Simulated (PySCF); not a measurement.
**AsF3 (arsenic trifluoride): B3LYP/cc-pVDZ**

What is the vertical singlet–triplet gap of AsF3 (arsenic trifluoride) at B3LYP/cc-pVDZ? The job is set up through a Python script.

The results are computed with PySCF 2.14.0.

2 further runs of the same task are left out: 2 set aside as unsound or not needed. Runs told in other sessions of the task aren't counted.

## Step 1: Starting point

The species is AsF3 (4 atoms), meant as a singlet with charge 0. SMILES: `F[As](F)F`. Geometry: a GFN2-xTB relaxation, a rough one for these elements and not checked as a minimum.

Bond lengths: F1–As2 1.720 Å, As2–F3 1.720 Å, As2–F4 1.720 Å. Angles: F1–As2–F3 92.9°, F1–As2–F4 92.8°, F3–As2–F4 92.8°.

## Step 2: The energy at B3LYP/cc-pVDZ

The input, run.py:

```python
from pyscf import gto, dft

mol = gto.Mole()
mol.atom = '''
F     -0.798390     0.757346     2.525959
As    -0.932089    -0.922583    -0.253582
F      2.251590    -1.574747    -0.201747
F     -0.521130     1.739984    -2.070630
'''
mol.unit = 'bohr'
mol.verbose = 3
mol.max_memory = 1860
mol.charge = 0
mol.basis = 'cc-pvdz'
mol.build()

mf = dft.RKS(mol)
mf.xc = 'b3lyp'
mf.conv_tol = 1e-10
mf.grids.level = 5
mf.kernel()
if not mf.converged:
    mf = mf.newton().run(mf.mo_coeff, mf.mo_occ)

energy = mf.e_tot
print('Final energy', energy)
```

The run is started by

```bash
$ OMP_NUM_THREADS=1 python run.py
```

Log:

```text
converged SCF energy = -2535.48394755777
Final energy -2535.4839475577737
```

It took 10 s on 1 thread of Arm Neoverse V2, shared host; peak memory 0.37 GiB.

## Step 3: The triplet

The input, input.xyz:

```xyz
4

F     -0.422490     0.400770     1.336680
As    -0.493240    -0.488210    -0.134190
F      1.191490    -0.833320    -0.106760
F     -0.275770     0.920760    -1.095730
```

The input, job.py:

```python
from pyscf import gto, dft

mol = gto.M(
    atom='input.xyz',
    verbose=3,
    basis='cc-pvdz',
    spin=2,
    charge=0,
    max_memory=1860,
)

calc0 = dft.UKS(mol)
calc0.xc = 'b3lyp'
calc0.grids.level = 5
calc0.conv_tol = 1e-10
calc0.kernel()
if not calc0.converged:
    calc0 = calc0.newton().run(calc0.mo_coeff, calc0.mo_occ)

etot = calc0.e_tot
print('E = %.10f Eh' % etot)
```

The run is started by

```bash
$ OMP_NUM_THREADS=1 python job.py
```

Log:

```text
WARN: HOMO -0.0593102799895521 >= LUMO -0.360818739038828

WARN: HOMO -0.145970071021354 >= LUMO -0.256103626275806

WARN: HOMO -0.125564993380854 >= LUMO -0.28221710747764

WARN: HOMO -0.126610591070133 >= LUMO -0.274784322700493

WARN: HOMO -0.127167401925899 >= LUMO -0.273783813707889

WARN: HOMO -0.126328623181021 >= LUMO -0.272384639501295

WARN: HOMO -0.126198586710759 >= LUMO -0.272145249841401

WARN: HOMO -0.126190544603868 >= LUMO -0.272002793050908

WARN: HOMO -0.126260307635007 >= LUMO -0.272072674418817

WARN: HOMO -0.126234428038363 >= LUMO -0.272051461590211

WARN: HOMO -0.126233794688133 >= LUMO -0.272053967845317

WARN: HOMO -0.126233986102971 >= LUMO -0.272054151443193

WARN: HOMO -0.126238499292583 >= LUMO -0.272056760921181

WARN: HOMO -0.126261071102019 >= LUMO -0.272055066785465

WARN: HOMO -0.126272370175807 >= LUMO -0.272054115664757

WARN: HOMO -0.126292324988806 >= LUMO -0.272055633944842

WARN: HOMO -0.126263144931818 >= LUMO -0.272055395887699

WARN: HOMO -0.126290766641931 >= LUMO -0.272057771581188

WARN: HOMO -0.126218430660055 >= LUMO -0.272056320160032

WARN: HOMO -0.126265032859373 >= LUMO -0.272054999691101

WARN: HOMO -0.126256631707141 >= LUMO -0.272057653128468

WARN: HOMO -0.126247798282598 >= LUMO -0.272056704185144

WARN: HOMO -0.126248723042459 >= LUMO -0.272056860895102

WARN: HOMO -0.126249432315294 >= LUMO -0.272056902521121

converged SCF energy = -2535.25605011352  <S^2> = 2.0044271  2S+1 = 3.0029499
E = -2535.2560501135 Eh
```

Run time: 38 s. Hardware: 1 thread of Arm Neoverse V2, shared host; peak memory 0.38 GiB.

## Step 4: Results

At B3LYP/cc-pVDZ:

| quantity | value |
| --- | --- |
| singlet: total energy | -2535.48395 Eh |
| singlet: dipole moment | 2.86 D |
| singlet: HOMO energy | -9.51 eV |
| singlet: LUMO energy | -1.08 eV |
| singlet: HOMO–LUMO gap | 8.43 eV |
| triplet: total energy | -2535.25605 Eh |
| triplet: dipole moment | 2.35 D |
| triplet: HOMO energy (highest over α and β) | -3.44 eV |
| triplet: ⟨S²⟩ | 2.004 |
| vertical energy of the triplet above the singlet | 6.201 eV |

In words: At this shape the triplet lies 6.20 eV (598 kJ/mol) above the singlet. Mulliken charges (singlet) run from -0.35 on F1 to +1.04 on As2; they depend strongly on the basis.
